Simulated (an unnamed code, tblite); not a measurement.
## A script for MgCdS₂ (GFN2-xTB)

These are simulated results from tblite 0.8.0, not measurements. The cell was built from a prototype and was relaxed with r2SCAN in plane waves (unnamed code). It may be hypothetical. All runs are without spin polarisation.

Space group R-3m (No. 166), trigonal; conventional cell a = 3.774 Å, c = 18.505 Å, 19.02 Å³ an atom. Around Mg lie 6 S at 2.63 Å; around Cd lie 6 S at 2.71 Å; around S lie 3 Mg at 2.63 Å and 3 Cd at 2.71 Å.

tblite solves periodic systems at the zone centre alone, so the script builds a cluster of 3×3×1 conventional cells (108 atoms), which folds in a coarse mesh of k points.

The script, run.py:

```python
import json
from ase import Atoms
from ase.build import make_supercell
from ase.units import Bohr, GPa, Hartree
from tblite.interface import Calculator

atoms = Atoms(['Mg', 'Cd', 'S', 'S'],
              cell=[[1.886776, 1.089331, 6.168255], [-1.886776, 1.089331, 6.168255], [-0.0, -2.178661, 6.168255]],
              scaled_positions=[[1.0, 0.0, 0.0], [0.5, 0.5, 0.5], [0.254107, 0.254107, 0.254107], [0.745893, 0.745893, 0.745893]],
              pbc=True)
cluster = make_supercell(atoms, [[3, -3, 0], [0, 3, -3], [1, 1, 1]])
calc = Calculator('GFN2-xTB', cluster.numbers, cluster.positions / Bohr, lattice=cluster.cell[:] / Bohr, periodic=cluster.pbc)
calc.set('temperature', 0.02 / Hartree)
calc.set('max-iter', 150)
res = calc.singlepoint()
levels = res.get('orbital-energies') * Hartree
nv = round(res.get('orbital-occupations').sum() / 2)
cells = len(cluster) // len(atoms)
out = {'energy_per_cell': res.get('energy') * Hartree / cells, 'homo': levels[nv - 1], 'lumo': levels[nv],
       'stress': (-res.get('virial') * Hartree / cluster.get_volume() / GPa).tolist(), 'charges': res.get('charges')[:len(atoms)].tolist(), 'electrons': 2 * nv / cells}
json.dump(out, open('results.json', 'w'))
for key, value in out.items():
    print(key, value)
```

Command: `python run.py`.

What it printed:

```
------------------------------------------------------------
  cycle        total energy    energy error   density error
------------------------------------------------------------
      1     -192.2431017154  -1.9265100E+02   4.8943628E-01
      2     -209.4199671628  -1.7176865E+01   3.5715711E-01
      3     -210.2148058374  -7.9483867E-01   1.9574430E-01
      4     -210.0499345060   1.6487133E-01   3.1320976E-01
      5     -212.1042205975  -2.0542861E+00   9.2342012E-02
      6     -212.2068118635  -1.0259127E-01   4.1918011E-02
      7     -211.6161542692   5.9065759E-01   1.1246235E-01
      8     -212.0128424109  -3.9668814E-01   7.1916689E-02
      9     -212.1615543083  -1.4871190E-01   5.9492422E-02
     10     -212.3543920920  -1.9283778E-01   2.4440821E-02
     11     -212.4064011828  -5.2009091E-02   1.3604892E-02
     12     -212.4059285707   4.7261212E-04   4.8555367E-03
     13     -212.4011162290   4.8123417E-03   8.5419517E-03
     14     -212.4035060395  -2.3898105E-03   7.2705893E-03
     15     -212.4064271786  -2.9211391E-03   4.8452186E-03
     16     -212.4075565251  -1.1293464E-03   3.6485475E-03
     17     -212.4090734158  -1.5168907E-03   1.1183755E-03
     18     -212.4090788383  -5.4224975E-06   1.0961559E-03
     19     -212.4091315883  -5.2750062E-05   8.9150998E-04
     20     -212.4091883357  -5.6747358E-05   5.9848500E-04
     21     -212.4092036562  -1.5320538E-05   4.2798610E-04
     22     -212.4092111913  -7.5350726E-06   3.2037958E-04
     23     -212.4092187638  -7.5724977E-06   1.6694168E-04
     24     -212.4092205506  -1.7867835E-06   1.0833019E-04
     25     -212.4092217184  -1.1678404E-06   3.8046841E-05
     26     -212.4092218434  -1.2501539E-07   1.4776398E-05
------------------------------------------------------------

energy_per_cell -214.07219743396956
homo -11.031409462420246
lumo -10.819869083761438
stress [[-0.7582310052601614, -1.2765504863920588e-05, 3.034319811947257e-07], [-1.2765504863910258e-05, -0.7582469893986301, -2.127073401544338e-06], [3.0343198126709e-07, -2.1270734016260957e-06, -0.1659114737595168]]
charges [0.5529272314673392, 0.4004280987250701, -0.47667941997625607, -0.4766762945012019]
electrons 16.0
```

The cycle table is in hartree for the whole cluster, and the lines after it are in eV (the energy for one cell). The printed stress is in GPa and positive in compression, and the pressure is its mean diagonal.

GFN2-xTB gives a gap of 0.21 eV. On the same cell, plane-wave PBE (unnamed code, 8×8×8 k points and the special points) gives a gap of 1.41 eV and r2SCAN a gap of 1.96 eV; on shared hosts these took about 8.4 and 21 core-seconds on the 4-atom cell. Semilocal gaps usually lie below measured ones. xTB was fitted to molecules, so gaps, charges and pressures of solids can be far off, and the gap also depends on the size of the cluster.

The same script was run on cells scaled at fixed shape and fractional coordinates:

```json
{"volume (Å³/atom)": "16.73", "energy (meV/atom)": "40.9", "pressure (GPa, positive in compression)": "6.94", "gap (eV)": "1.62"}
{"volume (Å³/atom)": "17.88", "energy (meV/atom)": "6.9", "pressure (GPa, positive in compression)": "2.67", "gap (eV)": "0.79"}
{"volume (Å³/atom)": "19.02", "energy (meV/atom)": "0.0", "pressure (GPa, positive in compression)": "-0.56", "gap (eV)": "0.21"}
{"volume (Å³/atom)": "20.16", "energy (meV/atom)": "9.8", "pressure (GPa, positive in compression)": "-2.19", "gap (eV)": "0.00"}
{"volume (Å³/atom)": "21.30", "energy (meV/atom)": "33.4", "pressure (GPa, positive in compression)": "-4.34", "gap (eV)": "0.00"}
```

A Birch-Murnaghan fit puts the minimum at 18.86 Å³/atom, 0.8 % below the given cell, with a bulk modulus of 43.8 GPa at fixed shape.

xTB was fitted mostly to molecules, and a small cluster samples few k points, so gaps, pressures and kinks along a curve can be far from a solid's.

Spin-orbit coupling is left out.
